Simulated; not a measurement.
**TlSnH3: from a guess to a relaxed structure**

Where does this trial cell of TlSnH3 go when cell and atoms are let free?

Method: DFT PBE, scalar-relativistic, plane waves, PAW.

### 1 Starting point

Symmetry: P4/mmm, No. 123, tetragonal system. Conventional cell: a = 4.555 Å, b = 4.555 Å, c = 8.424 Å, α = 90.00°, β = 90.00°, γ = 90.00°. Tl (site symmetry 4mm) has 1 H at 2.41 Å as nearest neighbours. Sn (site symmetry 4mm) has 1 H at 1.55 Å as nearest neighbours. H (site symmetry m2m) has 1 H at 1.15 Å as nearest neighbours. H (site symmetry 4/mmm) has 2 Tl at 2.41 Å as nearest neighbours. H (site symmetry 4/mmm) is surrounded by 4 H at 1.15 Å and 2 Sn at 1.55 Å.

As a file:

```xyz
10
Lattice="4.5548 0.0000 0.0000 0.0000 4.5548 0.0000 0.0000 0.0000 8.4237" Properties=species:S:1:pos:R:3 pbc="T T T"
Tl    2.2774    2.2774    6.6241
Tl    2.2774    2.2774    1.7996
Sn    0.0000    0.0000    2.6596
Sn    0.0000    0.0000    5.7642
H     1.1472    0.0000    4.2119
H     3.4076    0.0000    4.2119
H     0.0000    1.1472    4.2119
H     0.0000    3.4076    4.2119
H     2.2774    2.2774    4.2119
H     0.0000    0.0000    4.2119
```

The cell is invented: random cell by space group and Wyckoff sites (P4/mmm, No. 123). Its size is a rough estimate.

### 2 The guess as it stands, on a coarse mesh

Contents of input.yaml:

```yaml
crystal:
  lattice:
    - [4.55482369, 0.0, 0.0]
    - [0.0, 4.55482369, 0.0]
    - [0.0, 0.0, 8.42374125]
  atoms:
    - { symbol: Tl, position: [0.5, 0.5, 0.78636597] }
    - { symbol: Tl, position: [0.5, 0.5, 0.21363403] }
    - { symbol: Sn, position: [0.0, 0.0, 0.31572518] }
    - { symbol: Sn, position: [0.0, 0.0, 0.68427482] }
    - { symbol: H, position: [0.25187354, 0.0, 0.5] }
    - { symbol: H, position: [0.74812646, 0.0, 0.5] }
    - { symbol: H, position: [0.0, 0.25187354, 0.5] }
    - { symbol: H, position: [0.0, 0.74812646, 0.5] }
    - { symbol: H, position: [0.5, 0.5, 0.5] }
    - { symbol: H, position: [0.0, 0.0, 0.5] }
basis:
  ecutwfc: 420
kpoints:
  mp_grid: { grid: [4, 4, 2] }
hamiltonian:
  xc: pbe
scf:
  occupations: { method: gaussian, width: 0.1 }
  lower_state_search: "off"
output:
  forces: true
  stress: true
  eigenvalues: true
```

Launch:

```sh
$ dft run input.yaml --threads 1 --pin off --max-ram 2560MiB --backend cpu --events-out ev --progress --plain --runs-dir out
```

The log of the run, shortened:

```text
[...]
SCF converged after 8 iterations
Free energy (F): -35019.862323 eV
[...]
E sigma→0 (E₀):  -35019.854291 eV
Entropy (-TS):   -0.016064 eV (-1.606 meV/atom)
Fermi energy:    6.189761 eV
[...]
--- Forces (eV/Å), atoms counted from 1 ---
  atom   1  Tl    -0.00000000     0.00000000    -0.41984277
  atom   2  Tl     0.00000000     0.00000000     0.41984277
  atom   3  Sn    -0.00000000     0.00000000    -9.52356775
  atom   4  Sn     0.00000000     0.00000000     9.52356775
  atom   5  H      2.58133937     0.00000000     0.00000000
  atom   6  H     -2.58133937     0.00000000    -0.00000000
  atom   7  H     -0.00000000     2.58133937    -0.00000000
  atom   8  H      0.00000000    -2.58133937     0.00000000
[...]
--- Stress (GPa, compression-positive) ---
        3.111725       0.000000       0.000000
        0.000000       3.111725      -0.000000
        0.000000      -0.000000      24.767145
  P = ⅓ Tr σ = 10.3302 GPa (103.302 kbar)
--- Band table (eV; the first three rows and the last of 12) ---
[...]
```

It took 5.1 s on 1 thread of Arm Neoverse V2, shared host; peak memory 0.41 GiB.

From the probe: pressure 10.3 GPa, largest force 9.52 eV/Å, gap on this mesh none (metal). A guess like this is first relaxed loosely on the coarse mesh.

### 3 Coarse relaxation

input.yaml, as its differences from that of step 2:

```diff
@@ -29 +29,6 @@
   eigenvalues: true
+relax:
+  adjacent_minimum: "off"
+  f_tol: 0.04
+  max_steps: 70
+  cell: { stress_tol: 0.4 }
```

Launch:

```sh
$ dft run input.yaml --threads 1 --pin off --max-ram 2560MiB --backend cpu --events-out ev --progress --plain --runs-dir out
```

The log of the run:

```text
Warning: RAYON_NUM_THREADS=1 ignored (pool sized by the plan → 1); use --threads N
Engine: dft, aarch64-unknown-linux-gnu
Pseudopotentials: kind: paw
Pseudopotential: Tl, paw, valence charge 13, recommended cutoff 420 eV (normal), Tl.paw
Pseudopotential: Sn, paw, valence charge 14, recommended cutoff 420 eV (normal), Sn.paw
Pseudopotential: H, paw, valence charge 1, recommended cutoff 420 eV (normal), H.paw
Functional definition: PBE
  parameter kappa = 0.804
  parameter beta = 0.06672455060314922
  exchange = pbe_x(kappa = kappa, mu = beta*pi^2/3)
  correlation = pbe_c(beta = beta)
Crystal: 10 atoms, lattice volume = 174.762 Å³
Basis set: ecut = 420 eV, 3397 PW (Γ), exchange–correlation on 64×64×120 points (8 copies of the dense FFT grid, shifted against one another)
Bands: 40, of which v1, the nominal top of the filled ones, is band 30 counted from 1 (29 counted from 0)
Symmetry: 16 space group operations
Space group: P4/mmm (ITA 123), of the structure as read, at distance tolerance 5.6e-5 Å
k-points: 12 of 32
Non-local potential: Tl, projectors of the file, l = 0: 2, l = 1: 2, l = 2: 2, l = 3: 1
Non-local potential: Sn, projectors of the file, l = 0: 2, l = 1: 2, l = 2: 2, l = 3: 2
Non-local potential: H, projectors of the file, l = 0: 2, l = 1: 1
PAW form: soft (Blöchl's): semilocal exchange-correlation on the pseudo side does not see the compensation charge
PAW one-centre angular grid: Tl, 590 points (default); XC on 64 Gauss nodes
PAW one-centre angular grid: Sn, 590 points (default); XC on 64 Gauss nodes
PAW one-centre angular grid: H, 110 points (default); XC on 64 Gauss nodes
Initial density: superposition of atomic densities (neutral atoms: chi_scale 0, normalization atom), corrected by the library's trained network
Initial wavefunctions: pseudopotential atomic-orbital guess
Functional: x = pbe(κ = 0.804, μ = 0.2195149727645171), c = pbe(β = 0.06672455060314922)
SCF iter   1: F=—  HF=-35019.919587 eV  |F-HF|=—  |Δ(HF+E_count)|=         —  Δρ=1.24e-2  dr2=3.30e-1  ethr=1.77e-3  ⟨swp⟩=7.8  Hψ=2356  notcnv=0  defer=4
preconditioner: auto → LDOS  [metal: Δε(μ)=0.046 eV  Ē_g=11.323 eV  σ=0.100 eV  W_gap=0.25  n_scr=38 (ndim 8)  ℏωp=17.8 eV  f_vac=0.081  D(μ)=2.85/eV (n_scr^D=16)  β→1.0]
SCF iter   2: F=—  HF=-35019.873766 eV  |F-HF|=—  |Δ(HF+E_count)|=   4.58e-2  Δρ=4.88e-3  dr2=5.00e-2  ethr=5.49e-4  ⟨swp⟩=2.8  Hψ=1175  notcnv=0  defer=44
SCF iter   3: F=—  HF=-35019.867264 eV  |F-HF|=—  |Δ(HF+E_count)|=   6.50e-3  Δρ=2.62e-3  dr2=1.59e-2  ethr=8.33e-5  ⟨swp⟩=2.0  Hψ=870  notcnv=0  defer=44
SCF iter   4: F=—  HF=-35019.863082 eV  |F-HF|=—  |Δ(HF+E_count)|=   4.18e-3  Δρ=9.08e-4  dr2=2.40e-3  ethr=2.64e-5  ⟨swp⟩=2.1  Hψ=891  notcnv=0  defer=40
SCF iter   5: F=—  HF=-35019.862447 eV  |F-HF|=—  |Δ(HF+E_count)|=   6.34e-4  Δρ=3.67e-4  dr2=3.44e-4  ethr=4.00e-6  ⟨swp⟩=2.0  Hψ=818  notcnv=0  defer=40
SCF iter   6: F=—  HF=-35019.862353 eV  |F-HF|=—  |Δ(HF+E_count)|=   9.46e-5  Δρ=6.62e-5  dr2=1.05e-5  ethr=5.74e-7  ⟨swp⟩=2.0  Hψ=817  notcnv=0  defer=40
SCF iter   7: F=—  HF=-35019.862324 eV  |F-HF|=—  |Δ(HF+E_count)|=   2.92e-5  Δρ=2.80e-5  dr2=3.25e-6  ethr=1.75e-8  ⟨swp⟩=2.4  Hψ=819  notcnv=0  defer=40
SCF iter   8: F=-35019.862323 eV  HF=-35019.862323 eV  |F-HF|=7.17e-8  |Δ(HF+E_count)|=   3.14e-7  Δρ=7.32e-6  dr2=7.60e-8  ethr=1.67e-10  ⟨swp⟩=12.1  Hψ=2981  notcnv=0
SCF 1 converged in 8 iterations: F = -35019.862323 eV  dr2 = 7.60e-8
relax step   1: F+E_penalty+E_count = -35019.86232337 eV  Δ(F+E_penalty+E_count) = +0.000e0 eV  max|allowed force component| = 9.524e0 eV/Å  Δτ_max = 0.0000 Å  P = +10.330 GPa  Ω = 174.762 Å³  (8 SCF iters, dr2 threshold 1.00e-7 eV, accepted)
Crystal: 10 atoms, lattice volume = 177.928 Å³
Basis set: ecut = 420 eV, 3469 PW (Γ), exchange–correlation on 64×64×120 points (8 copies of the dense FFT grid, shifted against one another)
Initial density: handed on by an earlier stage of this run
Initial wavefunctions: those handed on with the density
iter 1 solved again at ethr=3.66e-4 eV; its pass at ethr=3.10e-3 eV (dr2=2.20e-1 eV) is discarded
SCF iter   1: F=—  HF=-35023.000468 eV  |F-HF|=—  |Δ(HF+E_count)|=         —  Δρ=9.97e-3  dr2=2.21e-1  ethr=3.66e-4  ⟨swp⟩=1.3  Hψ=2916  notcnv=0
preconditioner: auto → LDOS  [insulator: Δε(μ)=0.103 eV  Ē_g=15.718 eV  σ=0.100 eV  W_gap=0.53  n_scr=38 (ndim 8)  ℏωp=21.6 eV  f_vac=0.067  D(μ)=3.37/eV (n_scr^D=16)  ε∞_Penn≈2.9  β→1.0]
SCF iter   2: F=—  HF=-35022.959731 eV  |F-HF|=—  |Δ(HF+E_count)|=   4.07e-2  Δρ=4.21e-3  dr2=5.15e-2  ethr=3.66e-4  ⟨swp⟩=2.7  Hψ=971  notcnv=0
SCF iter   3: F=—  HF=-35022.954854 eV  |F-HF|=—  |Δ(HF+E_count)|=   4.88e-3  Δρ=1.60e-3  dr2=7.83e-3  ethr=8.58e-5  ⟨swp⟩=2.0  Hψ=953  notcnv=0  defer=6
SCF iter   4: F=—  HF=-35022.953574 eV  |F-HF|=—  |Δ(HF+E_count)|=   1.28e-3  Δρ=4.74e-4  dr2=3.74e-4  ethr=1.31e-5  ⟨swp⟩=2.0  Hψ=816  notcnv=0  defer=6
SCF iter   5: F=—  HF=-35022.953686 eV  |F-HF|=—  |Δ(HF+E_count)|=   1.12e-4  Δρ=1.94e-4  dr2=6.38e-5  ethr=6.24e-7  ⟨swp⟩=2.0  Hψ=696  notcnv=0  defer=6
SCF iter   6: F=—  HF=-35022.953695 eV  |F-HF|=—  |Δ(HF+E_count)|=   9.36e-6  Δρ=6.09e-5  dr2=5.86e-6  ethr=1.06e-7  ⟨swp⟩=2.2  Hψ=717  notcnv=0  defer=6
SCF iter   7: F=-35022.953697 eV  HF=-35022.953697 eV  |F-HF|=1.84e-7  |Δ(HF+E_count)|=   1.69e-6  Δρ=1.28e-5  dr2=2.54e-7  ethr=1.67e-9  ⟨swp⟩=8.3  Hψ=2300  notcnv=0
SCF 2 converged in 7 iterations: F = -35022.953697 eV  dr2 = 2.54e-7
relax step   2: F+E_penalty+E_count = -35022.95369685 eV  Δ(F+E_penalty+E_count) = -3.091e0 eV  max|allowed force component| = 2.819e0 eV/Å  Δτ_max = 0.1958 Å  P = +1.709 GPa  Ω = 177.928 Å³  energy of the carried Pulay correction = -2.359e-3 eV  (7 SCF iters, dr2 threshold 1.00e-6 eV, accepted)
Crystal: 10 atoms, lattice volume = 171.872 Å³
Basis set: ecut = 420 eV, 3349 PW (Γ), exchange–correlation on 64×64×120 points (8 copies of the dense FFT grid, shifted against one another)
iter 1 solved again at ethr=2.53e-4 eV; its pass at ethr=3.10e-3 eV (dr2=1.52e-1 eV) is discarded
SCF iter   1: F=—  HF=-35023.953823 eV  |F-HF|=—  |Δ(HF+E_count)|=         —  Δρ=6.22e-3  dr2=1.53e-1  ethr=2.53e-4  ⟨swp⟩=1.6  Hψ=2544  notcnv=0
preconditioner: auto → LDOS  [insulator: Δε(μ)=0.258 eV  Ē_g=15.787 eV  σ=0.100 eV  W_gap=0.72  n_scr=38 (ndim 8)  ℏωp=21.9 eV  f_vac=0.075  D(μ)=1.31/eV (n_scr^D=2)  ε∞_Penn≈2.9  β→1.0]
SCF iter   2: F=—  HF=-35023.944677 eV  |F-HF|=—  |Δ(HF+E_count)|=   9.15e-3  Δρ=4.39e-3  dr2=1.07e-1  ethr=2.53e-4  ⟨swp⟩=2.8  Hψ=971  notcnv=0
SCF iter   3: F=—  HF=-35023.925370 eV  |F-HF|=—  |Δ(HF+E_count)|=   1.93e-2  Δρ=1.25e-3  dr2=1.04e-2  ethr=1.78e-4  ⟨swp⟩=2.8  Hψ=968  notcnv=0  defer=19
SCF iter   4: F=—  HF=-35023.923660 eV  |F-HF|=—  |Δ(HF+E_count)|=   1.71e-3  Δρ=2.90e-4  dr2=3.32e-4  ethr=1.73e-5  ⟨swp⟩=2.8  Hψ=706  notcnv=0  defer=19
SCF iter   5: F=—  HF=-35023.923641 eV  |F-HF|=—  |Δ(HF+E_count)|=   1.89e-5  Δρ=7.97e-5  dr2=2.14e-5  ethr=5.53e-7  ⟨swp⟩=2.1  Hψ=616  notcnv=0  defer=19
SCF iter   6: F=-35023.923642 eV  HF=-35023.923642 eV  |F-HF|=2.20e-7  |Δ(HF+E_count)|=   6.91e-7  Δρ=2.17e-5  dr2=8.87e-7  ethr=1.67e-9  ⟨swp⟩=8.9  Hψ=2686  notcnv=0
SCF 3 converged in 6 iterations: F = -35023.923642 eV  dr2 = 8.87e-7
relax step   3: F+E_penalty+E_count = -35023.92364195 eV  Δ(F+E_penalty+E_count) = -9.699e-1 eV  max|allowed force component| = 1.345e0 eV/Å  Δτ_max = 0.1994 Å  P = +0.803 GPa  Ω = 171.872 Å³  energy of the carried Pulay correction = +2.192e-3 eV  (6 SCF iters, dr2 threshold 1.00e-6 eV, accepted)
[... from here on, the SCF cycles and remarks between the steps are left out ...]
relax step   4: F+E_penalty+E_count = -35024.82079379 eV  Δ(F+E_penalty+E_count) = -8.972e-1 eV  max|allowed force component| = 1.228e0 eV/Å  Δτ_max = 0.1952 Å  P = +0.354 GPa  Ω = 166.363 Å³  energy of the carried Pulay correction = +6.471e-3 eV  (7 SCF iters, dr2 threshold 1.00e-6 eV, accepted)
relax step   5: F+E_penalty+E_count = -35026.30044514 eV  Δ(F+E_penalty+E_count) = -1.480e0 eV  max|allowed force component| = 2.622e0 eV/Å  Δτ_max = 0.1950 Å  P = +0.886 GPa  Ω = 161.600 Å³  energy of the carried Pulay correction = +1.029e-2 eV  (7 SCF iters, dr2 threshold 1.00e-6 eV, accepted)
relax step   6: F+E_penalty+E_count = -35028.17935392 eV  Δ(F+E_penalty+E_count) = -1.879e0 eV  max|allowed force component| = 9.589e-1 eV/Å  Δτ_max = 0.1974 Å  P = +3.826 GPa  Ω = 160.105 Å³  energy of the carried Pulay correction = +1.151e-2 eV  (7 SCF iters, dr2 threshold 1.00e-6 eV, accepted)
relax step   7: F+E_penalty+E_count = -35028.58217922 eV  Δ(F+E_penalty+E_count) = -4.028e-1 eV  max|allowed force component| = 4.927e-1 eV/Å  Δτ_max = 0.2000 Å  P = +1.191 GPa  Ω = 161.334 Å³  energy of the carried Pulay correction = +1.050e-2 eV  (7 SCF iters, dr2 threshold 1.00e-6 eV, accepted)
relax step   8: F+E_penalty+E_count = -35028.66502421 eV  Δ(F+E_penalty+E_count) = -8.284e-2 eV  max|allowed force component| = 1.260e-1 eV/Å  Δτ_max = 0.1105 Å  P = -0.096 GPa  Ω = 164.199 Å³  energy of the carried Pulay correction = +8.191e-3 eV  (7 SCF iters, dr2 threshold 1.00e-6 eV, accepted)
relax step   9: F+E_penalty+E_count = -35028.67872932 eV  Δ(F+E_penalty+E_count) = -1.371e-2 eV  max|allowed force component| = 6.095e-1 eV/Å  Δτ_max = 0.1413 Å  P = +0.399 GPa  Ω = 157.518 Å³  energy of the carried Pulay correction = +1.364e-2 eV  (7 SCF iters, dr2 threshold 1.00e-6 eV, accepted)
relax step  10: F+E_penalty+E_count = -35028.68838674 eV  Δ(F+E_penalty+E_count) = -9.657e-3 eV  max|allowed force component| = 8.896e-1 eV/Å  Δτ_max = 0.0598 Å  P = +0.538 GPa  Ω = 161.123 Å³  energy of the carried Pulay correction = +1.067e-2 eV  (6 SCF iters, dr2 threshold 1.00e-6 eV, accepted)
relax step  11: F+E_penalty+E_count = -35028.71394676 eV  Δ(F+E_penalty+E_count) = -2.556e-2 eV  max|allowed force component| = 3.326e-2 eV/Å  Δτ_max = 0.0191 Å  P = +0.066 GPa  Ω = 160.681 Å³  energy of the carried Pulay correction = +1.103e-2 eV  (5 SCF iters, dr2 threshold 1.00e-6 eV, accepted)
Basis set: ecut = 420 eV, 3161 PW (Γ), exchange–correlation on 64×64×108 points (8 copies of the dense FFT grid, shifted against one another)
Initial wavefunctions: pseudopotential atomic-orbital guess (no wavefunctions were taken with the density)
iter 1 solved again at ethr=2.27e-7 eV; its pass at ethr=3.10e-3 eV (dr2=1.36e-4 eV) is discarded
SCF iter   1: F=—  HF=-35028.708407 eV  |F-HF|=—  |Δ(HF+E_count)|=         —  Δρ=2.19e-4  dr2=8.14e-6  ethr=2.27e-7  ⟨swp⟩=3.0  Hψ=3290  notcnv=0
preconditioner: auto → Kerker (q_TF=auto, 2.315 Å⁻¹)  [metal: Δε(μ)=0.093 eV  Ē_g=16.262 eV  σ=0.100 eV  W_gap=0.48  n_scr=36 (ndim 8)  ℏωp=22.7 eV  f_vac=0.001  D(μ)=3.97/eV (n_scr^D=28)]
SCF iter   2: F=—  HF=-35028.708516 eV  |F-HF|=—  |Δ(HF+E_count)|=   1.09e-4  Δρ=1.16e-4  dr2=2.40e-6  ethr=1.36e-8  ⟨swp⟩=2.0  Hψ=584  notcnv=0
SCF iter   3: F=—  HF=-35028.708547 eV  |F-HF|=—  |Δ(HF+E_count)|=   3.11e-5  Δρ=6.64e-6  dr2=1.28e-7  ethr=4.00e-9  ⟨swp⟩=2.0  Hψ=720  notcnv=0
SCF iter   4: F=—  HF=-35028.708547 eV  |F-HF|=—  |Δ(HF+E_count)|=   3.24e-8  Δρ=2.26e-6  dr2=3.37e-8  ethr=2.14e-10  ⟨swp⟩=2.0  Hψ=571  notcnv=0
SCF iter   5: F=-35028.708547 eV  HF=-35028.708547 eV  |F-HF|=1.19e-9  |Δ(HF+E_count)|=   1.98e-9  Δρ=5.85e-7  dr2=1.83e-9  ethr=1.07e-11  ⟨swp⟩=4.8  Hψ=1968  notcnv=0
SCF 12 converged in 5 iterations: F = -35028.708547 eV  dr2 = 1.83e-9
relax step  12: F+E_penalty+E_count = -35028.70854724 eV  Δ(F+E_penalty+E_count) = +5.400e-3 eV  max|allowed force component| = 3.442e-2 eV/Å  Δτ_max = 0.0000 Å  P = +0.019 GPa  Ω = 160.681 Å³  stress off target by 2.22e-2 GPa  SCF on the basis re-selected at this cell (its energy is not comparable with the rows above)  (5 SCF iters)
basis re-selected at this cell: Δ(F+E_penalty+E_count) = +5.400e-3 eV, ΔP = -0.047 GPa vs the last step (what re-selecting the basis moved, of the pressure what is left beyond the Pulay correction that the steps carried, after the strain that the cell walked since its last selection, with what the two solves' SCF thresholds leave and, on support functions, any second-order correction that the steps lacked; it is no measure of the basis error at this ecutwfc). The dense FFT grid was sized anew with the basis: this SCF ran on 32×32×54 points, the steps before it on 32×32×60, so part of this shift can come from that change (see relax.cell in the input reference). This SCF's stress stands 2.22e-2 GPa from its target on what of the cell is left free (relax.cell.stress_tol is 4.00e-1 GPa) and its largest allowed force component is 3.44e-2 eV/Å (relax.f_tol is 4.00e-2 eV/Å): within both
SCF converged after 5 iterations
Free energy (F): -35028.708547 eV
Harris-Foulkes:  -35028.708547 eV  (|F-HF|=1.19e-9)
Internal energy: -35028.688717 eV  (E = F + TS)
E sigma→0 (E₀):  -35028.698632 eV
Entropy (-TS):   -0.019830 eV (-1.983 meV/atom)
Fermi energy:    6.371110 eV
--- Per-component energies (eV) ---
  E_band       = -345.346394
  E_kinetic    = 1119.765943
  E_local      = -4289.780166  (includes V_loc(G=0)·N_el)
  E_nonlocal   = 578.320443
  E_hartree    = 2023.857854
  E_xc         = -1277.262260
  E_vxc        = -541.621294  (∫ρ·V_xc dr)
  E_paw        = -28604.020686  (= ΣΔE_a)
  E_vpaw       = -1259.739629  (= ΣTr[D̂ρ^β])
  E_aug_tail   = -0.007174  (compensation charges beyond the density's cutoff)
  E_ewald      = -4579.562671
  E_smearing   = -0.019830  (= −TS)
  E_closure    = 0.000000  (closes the sum)
  Σ components = -35028.708547   (vs F -35028.708547, Δ=0.00e0)
--- Forces (eV/Å), atoms counted from 1 ---
  atom   1  Tl    -0.00000000     0.00000000     0.03441573
  atom   2  Tl     0.00000000    -0.00000000    -0.03441573
  atom   3  Sn    -0.00000000     0.00000000     0.00667335
  atom   4  Sn     0.00000000    -0.00000000    -0.00667335
  atom   5  H      0.01457506    -0.00000000    -0.00000000
  atom   6  H     -0.01457506     0.00000000     0.00000000
  atom   7  H      0.00000000     0.01457506     0.00000000
  atom   8  H     -0.00000000    -0.01457506    -0.00000000
  atom   9  H      0.00000000     0.00000000     0.00000000
  atom  10  H     -0.00000000     0.00000000     0.00000000
  max |Σ_I F_I| component: 3.47e-18 eV/Å
--- Stress (GPa, compression-positive) ---
        0.022240       0.000000      -0.000000
        0.000000       0.022240      -0.000000
       -0.000000      -0.000000       0.011476
  P = ⅓ Tr σ = 0.0187 GPa (0.187 kbar)
--- Band table (eV; the first three rows and the last of 12) ---
  k-point 0: bands = ["-14.8060", "-14.7976", "-14.7940", "-14.7879", "-14.7840", "-14.7634", "-14.7634", "-14.7292", "-14.7292", "-14.6949", "-4.8989", "-4.6555", "-4.6402", "-4.6294", "-4.6284", "-4.5813", "-4.5813", "-4.5436", "-4.4833", "-4.4833", "-3.4644", "-0.9708", "-0.2335", "0.6795", "1.8793", "4.2417", "4.7540", "5.5301", "5.6620", "5.6620", "7.0108", "7.0108", "8.9191", "9.4157", "11.0006", "11.0006", "11.3745", "12.1048", "12.4166", "12.4166"]
  k-point 1: bands = ["-14.7974", "-14.7941", "-14.7939", "-14.7876", "-14.7843", "-14.7617", "-14.7617", "-14.7309", "-14.7309", "-14.7072", "-4.7402", "-4.6969", "-4.6447", "-4.6393", "-4.6376", "-4.6320", "-4.5526", "-4.5526", "-4.5129", "-4.5129", "-3.2161", "-2.0829", "0.6795", "1.1103", "2.1241", "3.0659", "5.2467", "5.9565", "6.1242", "6.1242", "6.3097", "6.3097", "7.5704", "10.0363", "10.9484", "11.9655", "11.9655", "13.0230", "13.0230", "13.0682"]
  k-point 2: bands = ["-14.8048", "-14.7970", "-14.7934", "-14.7853", "-14.7816", "-14.7644", "-14.7632", "-14.7297", "-14.7291", "-14.6934", "-4.8863", "-4.6690", "-4.6557", "-4.6389", "-4.6162", "-4.6089", "-4.5804", "-4.5103", "-4.4903", "-4.4831", "-3.0383", "-0.5792", "-0.0531", "0.1262", "1.3039", "2.7027", "4.1615", "4.7316", "6.2282", "7.2249", "7.6118", "8.1192", "9.3482", "9.4053", "10.5325", "11.2501", "11.3109", "11.3886", "11.9520", "12.1052"]
  k-point 11: bands = ["-14.8010", "-14.7975", "-14.7906", "-14.7781", "-14.7751", "-14.7632", "-14.7632", "-14.7324", "-14.7324", "-14.7034", "-4.7958", "-4.7788", "-4.6794", "-4.6226", "-4.5684", "-4.5684", "-4.5640", "-4.5595", "-4.5495", "-4.5495", "-0.2228", "-0.2228", "-0.1340", "0.0483", "0.3050", "1.0317", "3.9975", "3.9975", "4.7172", "5.7708", "5.7708", "6.2099", "6.5752", "8.8338", "11.7983", "11.7983", "14.0224", "15.2143", "15.2143", "15.5782"]
--- Relaxed structure (11 steps of the walk, 11 accepted, 1 SCFs on fresh bases) ---
  F+E_penalty+E_count = -35028.70854724 eV   max|allowed force component| = 3.442e-2 eV/Å   (the final SCF, on the basis selected at the relaxed cell)
  cell:  # Å, volume = 160.6808 Å³
    - [4.5991200096707665, 2.5692753198805875e-33, -1.370439916759608e-33]
    - [1.706312617019932e-33, 4.5991200096707665, 4.094169641412768e-34]
    - [-1.08362640499845e-33, 7.571802563639175e-34, 7.596517761634499]
  atoms:
    - { symbol: Tl, position: [0.5, 0.5, 0.7654916372928219] }
    - { symbol: Tl, position: [0.5, 0.5, 0.23450836270717806] }
    - { symbol: Sn, position: [-2.0185269613975176e-18, 9.140499447837778e-19, 0.21346396939571438] }
    - { symbol: Sn, position: [-2.0185269613975188e-18, 9.140499447837774e-19, 0.7865360306042857] }
    - { symbol: H, position: [0.4175204993265094, 9.140499447837747e-19, 0.5000000000000001] }
    - { symbol: H, position: [0.5824795006734905, 9.14049944783775e-19, 0.5000000000000001] }
    - { symbol: H, position: [-2.0185269613975034e-18, 0.41752049932650936, 0.5000000000000001] }
    - { symbol: H, position: [-2.0185269613975022e-18, 0.5824795006734905, 0.5000000000000001] }
    - { symbol: H, position: [0.5, 0.5, 0.5000000000000001] }
    - { symbol: H, position: [-2.0185269613975007e-18, 9.140499447837757e-19, 0.5000000000000001] }
```

Run time: 56 s. Hardware: 1 thread of Arm Neoverse V2, shared host; peak memory 0.43 GiB.

Step by step:

| step | energy from step 1 (eV/cell) | largest force component (eV/Å) | pressure (GPa) | volume (Å³) |
| --- | --- | --- | --- | --- |
| 1 | 0.0000 | 9.5236 | 10.33 | 174.76 |
| 2 | -3.0914 | 2.8191 | 1.71 | 177.93 |
| 3 | -4.0613 | 1.3451 | 0.80 | 171.87 |
| 4 | -4.9585 | 1.2284 | 0.35 | 166.36 |
| 5 | -6.4381 | 2.6217 | 0.89 | 161.60 |
| 6 | -8.3170 | 0.9589 | 3.83 | 160.10 |
| 7 | -8.7199 | 0.4927 | 1.19 | 161.33 |
| 8 | -8.8027 | 0.1260 | -0.10 | 164.20 |
| 9 | -8.8164 | 0.6095 | 0.40 | 157.52 |
| 10 | -8.8261 | 0.8896 | 0.54 | 161.12 |
| 11 | -8.8516 | 0.0333 | 0.07 | 160.68 |
| 12 | -8.8462 | 0.0344 | 0.02 | 160.68 |

Step 1 is the start. Step 12 repeats the geometry before it on a plane-wave basis chosen anew for that cell, so its energy need not be comparable with the rows above.

|  | before | after | change |
| --- | --- | --- | --- |
| a (Å) | 4.555 | 4.599 | +1.0 % |
| b (Å) | 4.555 | 4.599 | +1.0 % |
| c (Å) | 8.424 | 7.597 | -9.8 % |
| volume (Å³/atom) | 17.48 | 16.07 | -8.1 % |
| shortest distance (Å) | 1.147 | 0.759 | -33.9 % |
| space group (0.01 Å) | P4/mmm | P4/mmm | same |

Forces and stress were held to the start's 16 operations: a distortion of lower symmetry was not tested.

[end of part 1 of 3]
